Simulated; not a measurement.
# P8 sheet: relaxing the atoms

Aim: for P8 sheet, one run (relaxing the atoms).

Method: DFT PBE+D3(BJ), scalar-relativistic, plane waves, PAW.

1 further run of the same task is left out (for a known fault of the program).

## 1. The system as given

The structure is orthorhombic, space group Pbcm (No. 57). Conventional cell: a = 23.370 Å, b = 4.376 Å, c = 3.314 Å, α = 90.00°, β = 90.00°, γ = 90.00°. Around P (site symmetry m) lie 3 P at 2.22 to 2.24 Å.

As a file:

```cif
data_structure
_symmetry_space_group_name_H-M 'P 1'
_symmetry_Int_Tables_number 1
_cell_length_a 3.3136
_cell_length_b 4.3763
_cell_length_c 23.3698
_cell_angle_alpha 90.000
_cell_angle_beta 90.000
_cell_angle_gamma 90.000
_cell_volume 338.89
loop_
_atom_site_label
_atom_site_type_symbol
_atom_site_fract_x
_atom_site_fract_y
_atom_site_fract_z
_atom_site_occupancy
P1 P 0.00000 0.08056 0.43350 1
P2 P 0.00000 0.91944 0.34232 1
P3 P 0.50000 0.58056 0.34232 1
P4 P 0.50000 0.41944 0.43350 1
P5 P 0.50000 0.08056 0.65768 1
P6 P 0.50000 0.91944 0.56650 1
P7 P 0.00000 0.58056 0.56650 1
P8 P 0.00000 0.41944 0.65768 1
```

## 2. Relaxing the atoms: P8 sheet, no spin

File input.yaml:

```yaml
crystal:
  lattice:
    - [3.3136, 0.0, 0.0]
    - [0.0, 4.3763, 0.0]
    - [0.0, 0.0, 23.36980608]
  atoms:
    - { symbol: P, position: [0.0, 0.08056, 0.4334997922] }
    - { symbol: P, position: [0.0, 0.91944, 0.3423220532] }
    - { symbol: P, position: [0.5, 0.58056, 0.3423220532] }
    - { symbol: P, position: [0.5, 0.41944, 0.4334997922] }
    - { symbol: P, position: [0.5, 0.08056, 0.6576779468] }
    - { symbol: P, position: [0.5, 0.91944, 0.5665002078] }
    - { symbol: P, position: [0.0, 0.58056, 0.5665002078] }
    - { symbol: P, position: [0.0, 0.41944, 0.6576779468] }
  periodic: [true, true, false]
scf:
  occupations: { method: fixed }
  n_extra_bands: 6
output:
  forces: true
  stress: false
  write_density: true
  write_potential: true
  elf: true
  volumetric_format: npy
kpoints:
  mp_grid: { grid: [12, 9, 1] }
hamiltonian:
  xc: pbe
  dispersion: d3bj
relax:
  f_tol: 0.004
  max_steps: 100
```

Command:

```console
dft run input.yaml --threads 8 --pin off --max-ram 49152MiB --backend cpu --events-out ev --progress --plain --runs-dir out
```

Output, cut to the lines that bear on the results:

```text
Warning: crystal.periodic: the lattice vector that does not repeat stood 0.000° off the slab's normal, 23.370 Å along it as the deck builds it. The run solves the slab on a vector along the normal, 38.540 Å long, with every atom where it was (on the deck's vector they left 16.00 Å outside [...]
Warning: RAYON_NUM_THREADS=8 ignored (pool sized by the plan → 8); use --threads N
[...]
scf.n_extra_bands = 6 over 20 filled bands (N_el = 40.0): the run solves 26 bands
[...]
Pseudopotentials: kind: paw
Pseudopotential: P, paw, valence charge 5, recommended cutoff 420 eV (normal), P.paw
Functional definition: PBE
[...]
Crystal: 8 atoms, lattice volume = 558.875 Å³
Basis set: ecut = 420 eV, 10985 PW (Γ), exchange–correlation on 48×60×540 points (8 copies of the dense FFT grid, shifted against one another)
Bands: 26, of which v1, the nominal top of the filled ones, is band 20 counted from 1 (19 counted from 0)
Symmetry: 8 space group operations
Space group: Pbcm (ITA 57), of the structure as read, at distance tolerance 8.2e-5 Å
k-points: 35 of 108
[...]
SCF iter   1: F=—  HF=-6047.741397 eV  |F-HF|=—  |Δ(HF+E_count)|=         —  Δρ=1.47e-3  dr2=9.63e-2  ethr=1.77e-3  ⟨swp⟩=7.5  Hψ=5738  notcnv=0  defer=123
[...]
relax step   1: F+E_penalty+E_count = -6047.73139804 eV  Δ(F+E_penalty+E_count) = +0.000e0 eV  max|allowed force component| = 8.804e-2 eV/Å  Δτ_max = 0.0000 Å  (7 SCF iters, dr2 threshold 4.00e-7 eV, accepted)
[...]
NSCF: frozen V_eff on 35 k-points
[...]
SCF converged after 4 iterations
Free energy (F): -6047.742424 eV
[...]
E sigma→0 (E₀):  -6047.742424 eV
Fermi energy:    -4.459300 eV
[...]
--- Forces (eV/Å), atoms counted from 1 ---
  atom   1  P     -0.00000000    -0.00008222    -0.00004485
  atom   2  P      0.00000000     0.00011427     0.00003043
  atom   3  P     -0.00000000    -0.00011427     0.00003043
  atom   4  P      0.00000000     0.00008222    -0.00004485
  atom   5  P     -0.00000000    -0.00011427    -0.00003043
  atom   6  P      0.00000000     0.00008222     0.00004485
  atom   7  P     -0.00000000    -0.00008222     0.00004485
  atom   8  P      0.00000000     0.00011427    -0.00003043
[...]
--- Band table (eV; the first three rows and the last of 35) ---
[... band rows left out ...]
[...]
--- Relaxed structure (7 steps of the walk, 5 accepted, 0 SCFs on fresh bases) ---
  F+E_penalty+E_count = -6047.74242445 eV   max|allowed force component| = 1.143e-4 eV/Å
  cell:  # Å, volume = 558.8748 Å³
    - [3.3136, 0.0, 0.0]
    - [0.0, 4.3763, 0.0]
    - [0.0, 0.0, 38.53961215923423]
  atoms:
    - { symbol: P, position: [-1.2342740312433953e-18, 0.07976587815881994, 0.26477907855785493] }
    - { symbol: P, position: [-1.1384320682243119e-18, 0.9195652784218916, 0.20934190607574346] }
    - { symbol: P, position: [0.4999999999999999, 0.5804347215781087, 0.20934190607574346] }
    - { symbol: P, position: [0.4999999999999999, 0.42023412184118, 0.26477907855785493] }
    - { symbol: P, position: [0.4999999999999999, 0.08043472157810873, 0.39704214323546666] }
    - { symbol: P, position: [0.4999999999999999, 0.9202341218411803, 0.34160497075335516] }
    - { symbol: P, position: [1.2342740312433935e-18, 0.5797658781588199, 0.34160497075335516] }
    - { symbol: P, position: [1.1384320682243163e-18, 0.41956527842189123, 0.39704214323546666] }
```

Run time: 25 s. Hardware: 8 threads of Intel Xeon 6975P-C (Granite Rapids), shared host; peak memory 1.4 GiB.

Relaxation path:

```csv
step,energy from step 1 (eV/cell),largest force component (eV/Å)
1,0.0000,0.0880
2,0.0298,0.1461
3,-0.0097,0.0457
4,0.0097,0.3230
5,-0.0110,0.0065
6,-0.0110,0.0071
7,-0.0110,0.0001
```

Step 1 is the start. Steps 2, 4 were tried and not accepted.

Density in a lattice plane of the grid's cell (edges 4.38 and 38.54 Å, at 0.000 of the third edge), which holds P.

Ten even steps from '0' (0.00 e/Å³) to '9' (0.79 e/Å³):
```
000000
000000
000000
000000
000000
000000
000000
000000
000000
000000
000000
144540
103764
110000
973003
830136
000000
000000
000000
000000
```
Columns run along the first of these edges and rows up along the second, over one cell in 6 and 20 even steps from the bottom left corner. Atoms in the plane (fractional): P at (0.08, 0.26), P at (0.92, 0.21), P at (0.58, 0.34), P at (0.42, 0.40).

ELF in the same plane.

Ten even steps from ' ' (0.00) to '@' (0.89):
```
            
            
            
            
            
            
            
            
            
            
    ..++..  
..++  ::@@  
..  ##==::++
**--  ......
%%++==    **
%%@@    ==--
--          
            
            
            
```
Columns run along the first of these edges and rows up along the second, over one cell in 6 and 20 even steps from the bottom left corner. Atoms in the plane (fractional): P at (0.08, 0.26), P at (0.92, 0.21), P at (0.58, 0.34), P at (0.42, 0.40).

Both are smooth fields of the valence electrons: close to the nuclei they are not physical.

Outside the cores ELF peaks at 0.98 beside P, off the lines to its neighbours, 0.9 Å from P; 0.89 on the P–P line, 1.0 Å from P.

## 3. Summary of results

```
step  energy (eV)  gap on the mesh (eV)  time
   2    -6047.742                  0.22  25 s
```

What this shows: The values hold for the settings typed; their convergence was not tested in this session.
